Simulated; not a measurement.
# CH6AlNSi: rigid scan of one bond length

How does the energy of CH6AlNSi change as one bond is stretched? The task is a rigid scan of one bond length, for CH6AlNSi. SMILES: C=[N][AlH][SiH3].

Computed with an electronic-structure code, driven from Python. Level of theory: B3LYP+D3(BJ)/def2-SVP.

**1. The system**

Bond lengths: C1–N2 1.249 Å, N2–Al3 1.877 Å, Al3–Si4 2.348 Å, C1–H5 1.149 Å, C1–H6 1.041 Å, Al3–H7 1.645 Å, Si4–H8 1.436 Å, Si4–H9 1.538 Å, Si4–H10 1.514 Å. Angles: C1–N2–Al3 119.6°, N2–C1–H5 116.6°, N2–C1–H6 127.4°, H5–C1–H6 115.9°, N2–Al3–Si4 122.9°, N2–Al3–H7 120.7°, Si4–Al3–H7 116.4°, Al3–Si4–H8 112.4°, Al3–Si4–H9 109.0°, Al3–Si4–H10 107.9°, H8–Si4–H9 111.2°, H8–Si4–H10 110.9°, H9–Si4–H10 105.2°.

No structure file is read: the coordinates are typed or built in the script.

**2. Script**

scan_ch6alnsi.py reads:

```python
# -*- coding: utf-8 -*-
'''Potential curve of CH6AlNSi along one bond.'''

import dft
import numpy as np

GEOMETRY = '''
C    -1.56490    1.37630   -0.45170
N    -0.43570    1.65060   -0.90880
Al    1.00220    0.48830   -0.58530
Si    0.79860   -1.46420    0.70200
H    -2.41320    2.11010   -0.70060
H    -1.82990    0.55400    0.12970
H     2.50690    0.83740   -1.15060
H     2.03990   -2.17830    0.81170
H     0.24690   -1.09370    2.08850
H    -0.26770   -2.33150    0.06800
'''

geometry = dft.Crystal.molecule()
for line in GEOMETRY.strip().splitlines():
    symbol, *xyz = line.split()
    geometry = geometry.atom(symbol, [float(v) for v in xyz])

symbols = [site.symbol for site in geometry.cartesian_sites]
start = np.array([site.position_ang for site in geometry.cartesian_sites])
axis = (start[5] - start[0]) / np.linalg.norm(start[5] - start[0])
moving = [5]
lengths, energies = [0.916, 0.958, 1.0, 1.041, 1.083, 1.125, 1.166, 1.229], []
for length in lengths:
    xyz = start.copy()
    xyz[moving] += (length - np.linalg.norm(start[5] - start[0])) * axis
    point = dft.Crystal.molecule()
    for symbol, place in zip(symbols, xyz):
        point = point.atom(symbol, place.tolist())
    model = point.calculation().basis(gaussian='def2-SVP').functional('b3lyp', dispersion='d3bj')
    rep = model.run(threads=1).report
    energies.append(rep['free_energy_ev'])
    print(f'r = {length:6.3f} A  E = {energies[-1]:.5f} eV  <S^2> = {abs(rep["mean_field"]["state"]["spin_squared"]):.3f}')

# quartic fit about the minimum
fit = np.polynomial.Polynomial.fit(lengths, np.array(energies) - min(energies), 4).convert()
roots = [r.real for r in fit.deriv().roots() if abs(r.imag) < 1e-9 and fit.deriv(2)(r.real) > 0]
r_e = min(roots, key=lambda r: abs(r - lengths[int(np.argmin(energies))]))
print(f'minimum of the fit at {r_e:.4f} A, force constant {fit.deriv(2)(r_e):.2f} eV/A^2')
```

**3. The calls as engine input**

The package turns the script's settings into the engine's input (first run):

```yaml
crystal:
  periodic: [false, false, false]
  atoms:
    - { symbol: C, position_ang: [-1.5649, 1.3763, -0.4517] }
    - { symbol: "N", position_ang: [-0.4357, 1.6506, -0.9088] }
    - { symbol: Al, position_ang: [1.0022, 0.4883, -0.5853] }
    - { symbol: Si, position_ang: [0.7986, -1.4642, 0.702] }
    - { symbol: H, position_ang: [-2.4132, 2.1101, -0.7006] }
    - { symbol: H, position_ang: [-1.7979992822509336, 0.6529885290756884, 0.05971102905921778] }
    - { symbol: H, position_ang: [2.5069, 0.8374, -1.1506] }
    - { symbol: H, position_ang: [2.0399, -2.1783, 0.8117] }
    - { symbol: H, position_ang: [0.2469, -1.0937, 2.0885] }
    - { symbol: H, position_ang: [-0.2677, -2.3315, 0.068] }
basis:
  gaussian:
    orbitals: def2-SVP
hamiltonian:
  xc: b3lyp
  dispersion: d3bj
```

**4. The run**

The run is started by

```sh
$ python scan_ch6alnsi.py
```

What it wrote:

```text
r =  0.916 A  E = -17092.41270 eV  <S^2> = 0.000
r =  0.958 A  E = -17092.80190 eV  <S^2> = 0.000
r =  1.000 A  E = -17093.06188 eV  <S^2> = 0.000
r =  1.041 A  E = -17093.21700 eV  <S^2> = 0.000
r =  1.083 A  E = -17093.29630 eV  <S^2> = 0.000
r =  1.125 A  E = -17093.31253 eV  <S^2> = 0.000
r =  1.166 A  E = -17093.28120 eV  <S^2> = 0.000
r =  1.229 A  E = -17093.16638 eV  <S^2> = 0.000
minimum of the fit at 1.1164 A, force constant 28.70 eV/A^2
```

Run time: 21 s. Hardware: 1 thread of Arm Neoverse V1, shared host; peak memory 0.24 GiB.

**5. Inputs of later runs**

The engine's inputs for some of the other runs:

Run 5, against run 1:

```diff
@@ -9 +9 @@
-    - { symbol: H, position_ang: [-1.7979992822509336, 0.6529885290756884, 0.05971102905921778] }
+    - { symbol: H, position_ang: [-1.840496640477905, 0.5211184246604482, 0.15294862933529785] }
```

Run 7, against run 1:

```diff
@@ -9 +9 @@
-    - { symbol: H, position_ang: [-1.7979992822509336, 0.6529885290756884, 0.05971102905921778] }
+    - { symbol: H, position_ang: [-1.8616180819919088, 0.4555781931247301, 0.19928827498149332] }
```

Run 8, against run 1:

```diff
@@ -9 +9 @@
-    - { symbol: H, position_ang: [-1.7979992822509336, 0.6529885290756884, 0.05971102905921778] }
+    - { symbol: H, position_ang: [-1.8776500195266346, 0.40583078846508847, 0.23446174095390687] }
```

**6. The engine's runs**

One row for each of the 8 runs:

| run | distance (Å) | energy from run 6 (eV) | SCF cycles | CPU time (s) |
| --- | --- | --- | --- | --- |
| 1 | 0.92 | 0.8998 | 17 | 2.8 |
| 2 | 0.96 | 0.5106 | 17 | 2.5 |
| 3 | 1.00 | 0.2507 | 15 | 2.5 |
| 4 | 1.04 | 0.0955 | 15 | 2.5 |
| 5 | 1.08 | 0.0162 | 15 | 2.5 |
| 6 | 1.12 | 0.0000 | 15 | 2.5 |
| 7 | 1.17 | 0.0313 | 15 | 2.5 |
| 8 | 1.23 | 0.1461 | 15 | 2.5 |

**7. What came out**

| quantity | value |
| --- | --- |
| bond length at the fit's minimum | 1.1164 Å |
| runs compared | 8 |
| range of energy | 0.900 eV |
| lowest point, distance (Å) | 1.12 |

The curve has its lowest point inside the range, at 1.12. The ends stand 0.9 and 0.146 eV above it. The distance scanned is the script's pair 0, 5. The rest of the molecule is held rigid at a force-field or estimated start geometry, and the basis set is modest; single-reference methods fail as a bond breaks. b3lyp holds the VWN-RPA fit, as in Gaussian; the form of ORCA and Turbomole is b3lyp5. The orbitals are restricted, so S² is zero by construction.
